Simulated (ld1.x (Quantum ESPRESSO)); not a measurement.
# In: generating and testing a TM potential

Task: generate the file, and judge it by its errors in other configurations, its logarithmic derivatives, its ghosts and its cutoff.

Program: ld1.x (Quantum ESPRESSO) 7.5. Reference atom: PBE, scalar-relativistic, spherical and spin-unpolarised. All values are calculated.

**1. Settings**

Typed settings, in words:

```json
{
  "element": "indium (In, Z = 49)",
  "type": "norm-conserving Troullier–Martins (Kleinman–Bylander form)",
  "frozen core": "[Ar] 3d10",
  "valence charge": "21",
  "reference configuration": "4s2 4p6 4d10 5s2 5p1",
  "partial waves": "4s (bound): rc 1.25 bohr; 4d (bound): rc 1.85 bohr; 4p (bound): rc 0.80 bohr",
  "occupied shells without a wave": "5p, 5s",
  "local potential": "the p channel",
  "core correction": "not asked for"
}
```

**2. Generating the potential**

Input file In.in:

```
 &input
   title='In', zed=49., rel=1, dft='PBE', iswitch=3,
   config='[Kr] 4d10 5s2 5p1',
   nld=3, rlderiv=2.00, eminld=-11.0, emaxld=5.0, deld=0.04
 /
 &inputp
   pseudotype=2, tm=.true., lloc=1,
   nlcc=.false.,
   file_pseudopw='In.UPF', file_wfcaegen='ae.wfc', file_wfcncgen='nc.wfc', file_beta='beta', file_chi='chi'
 /
3
4S  1  0   2.00   0.00  1.25  1.25  0.0
4D  3  2  10.00   0.00  1.85  1.85  0.0
4P  2  1   6.00   0.00  0.80  0.80  0.0
 &test
   configts(1)='4s2 4p6 4d10 5s2 5p1'
 /
```

Run with:

```
$ ld1.x < In.in > In.out
```

What the program wrote to In.out (without the banner and most projector matrices):

```text
     Program LD1 v.7.5
     --------------------------- All-electron run ----------------------------

     In
     scalar relativistic calculation

     atomic number is 49.00
     dft =PBE   lsd =0 sic =0 latt =0  beta=0.20 tr2=1.0E-14
     Exchange-correlation= PBE
                           (   1   4   3   4   0   0   0)
     mesh =1241 r(mesh) = 100.30140 a.u. xmin = -7.00 dx = 0.01250
     1 Ry =  13.60569312 eV, c = 137.03599908

     n l     nl                  e(Ry)          e(Ha)          e(eV)
     1 0     1S 1( 2.00)     -2039.9100     -1019.9550    -27754.3892
     2 0     2S 1( 2.00)      -305.4337      -152.7169     -4155.6374
     2 1     2P 1( 6.00)      -274.1375      -137.0687     -3729.8300
     3 0     3S 1( 2.00)       -57.9587       -28.9793      -788.5681
     3 1     3P 1( 6.00)       -47.7106       -23.8553      -649.1352
     4 0     4S 1( 2.00)        -8.7948        -4.3974      -119.6592
     4 1     4P 1( 6.00)        -5.7424        -2.8712       -78.1300
     3 2     3D 1(10.00)       -31.8038       -15.9019      -432.7123
     4 2     4D 1(10.00)        -1.3688        -0.6844       -18.6233
     5 0     5S 1( 2.00)        -0.6035        -0.3017        -8.2110
     5 1     5P 1( 1.00)        -0.1851        -0.0926        -2.5185

     final scf error:  6.6E-15 reached in  26 iterations

     Etot =  -11763.278081 Ry,   -5881.639040 Ha, -160047.551690 eV

     Ekin =   12261.098761 Ry,    6130.549381 Ha,  166820.747093 eV
     Encl =  -28443.021702 Ry,  -14221.510851 Ha, -386987.024767 eV
     Eh   =    4737.642377 Ry,    2368.821188 Ha,   64458.908302 eV
     Exc  =    -318.997517 Ry,    -159.498758 Ha,   -4340.182318 eV

     normalization and overlap integrals

     s(1S/1S) =  1.000000  <r> =   0.0297  <r2> =    0.0012  r(max) =   0.0192
     s(2S/2S) =  1.000000  <r> =   0.1285  <r2> =    0.0195  r(max) =   0.1090
     s(2P/2P) =  1.000000  <r> =   0.1122  <r2> =    0.0154  r(max) =   0.0870
     s(3S/3S) =  1.000000  <r> =   0.3486  <r2> =    0.1390  r(max) =   0.3153
     s(3P/3P) =  1.000000  <r> =   0.3471  <r2> =    0.1399  r(max) =   0.3075
     s(4S/4S) =  1.000000  <r> =   0.8480  <r2> =    0.8143  r(max) =   0.7658
     s(4P/4P) =  1.000000  <r> =   0.9218  <r2> =    0.9725  r(max) =   0.8152
     s(3D/3D) =  1.000000  <r> =   0.3243  <r2> =    0.1250  r(max) =   0.2581
     s(4D/4D) =  1.000000  <r> =   1.1828  <r2> =    1.6828  r(max) =   0.9354
     s(5S/5S) =  1.000000  <r> =   2.6097  <r2> =    7.8334  r(max) =   2.1612
     s(5P/5P) =  1.000000  <r> =   3.7447  <r2> =   16.6771  r(max) =   2.8453

     ------------------------ End of All-electron run ------------------------

     --------------------- Generating NC pseudopotential ---------------------

      Generating local pot.: lloc=1, matching radius rcloc =   0.8000

      Wfc   4S  rcut= 1.263  Using Troullier-Martins method

      Wfc   4D  rcut= 1.837  Using Troullier-Martins method

     ------------------- End of pseudopotential generation -------------------

     [... the all-electron block is printed once more ...]


     Computing logarithmic derivative in   1.99262
     Computing logarithmic derivative in   1.99262
     Computing the partial wave expansion
     R is outside the sphere for l=    0 j= 0.00
       no projector for channel:   1
     R is outside the sphere for l=    2 j= 0.00

     ---------------------- Testing the pseudopotential ----------------------

     In
     scalar relativistic calculation

     atomic number is 49.00   valence charge is 21.00
     dft =PBE   lsd =0 sic =0 latt =0  beta=0.20 tr2=1.0E-14
     mesh =1241 r(mesh) = 100.30140 xmin = -7.00 dx = 0.01250

     n l     nl             e AE (Ry)        e PS (Ry)    De AE-PS (Ry)
     1 0     4S   1( 2.00)       -8.79479       -8.79479        0.00000
     2 1     4P   1( 6.00)       -5.74245       -5.74254        0.00010
     3 2     4D   1(10.00)       -1.36879       -1.36879        0.00000
     2 0     5S   1( 2.00)       -0.60349       -0.65293        0.04944  !
     3 1     5P   1( 1.00)       -0.18511       -0.18746        0.00236

     eps = 6.9E-15  iter = 19

     Etot =  -11763.278081 Ry,   -5881.639040 Ha, -160047.551690 eV
     Etotps =  -379.195374 Ry,    -189.597687 Ha,   -5159.215890 eV

     Ekin =     134.483503 Ry,      67.241752 Ha,    1829.741278 eV
     Encl =    -798.414014 Ry,    -399.207007 Ha,  -10862.976063 eV
     Ehrt =     321.924669 Ry,     160.962335 Ha,    4380.008257 eV
     Ecxc =     -32.805523 Ry,     -16.402762 Ha,    -446.341882 eV
     Epseu=      -4.384009 Ry,      -2.192004 Ha,     -59.647479 eV

     ---------------------- End of pseudopotential test ----------------------
```

Wall time 3.5 s (1 thread, shared host). This counts the later configuration tests of the new file too.

All-electron and pseudo partial waves u(r) = r·R(r), from the program's wave files:

```tsv
r (bohr)	4s AE	4s PS
0.093	0.4597	0.1558
0.185	-0.3653	0.3120
0.278	-0.7052	0.4739
0.370	-0.2959	0.6383
0.463	0.3328	0.8054
0.555	0.8434	0.9617
0.648	1.1518	1.0923
0.740	1.2688	1.1715
0.833	1.2509	1.1823
0.925	1.1528	1.1220
1.018	1.0145	1.0063
1.110	0.8665	0.8656
1.203	0.7223	0.7223
1.295	0.5933	0.5933
1.388	0.4801	0.4801
1.480	0.3856	0.3856
1.573	0.3065	0.3065
1.665	0.2428	0.2428
1.758	0.1909	0.1909
1.850	0.1498	0.1498
1.943	0.1169	0.1169
2.035	0.0911	0.0911
2.128	0.0707	0.0707
2.220	0.0549	0.0549
2.313	0.0425	0.0425
2.405	0.0329	0.0329
```

[end of part 1 of 2]
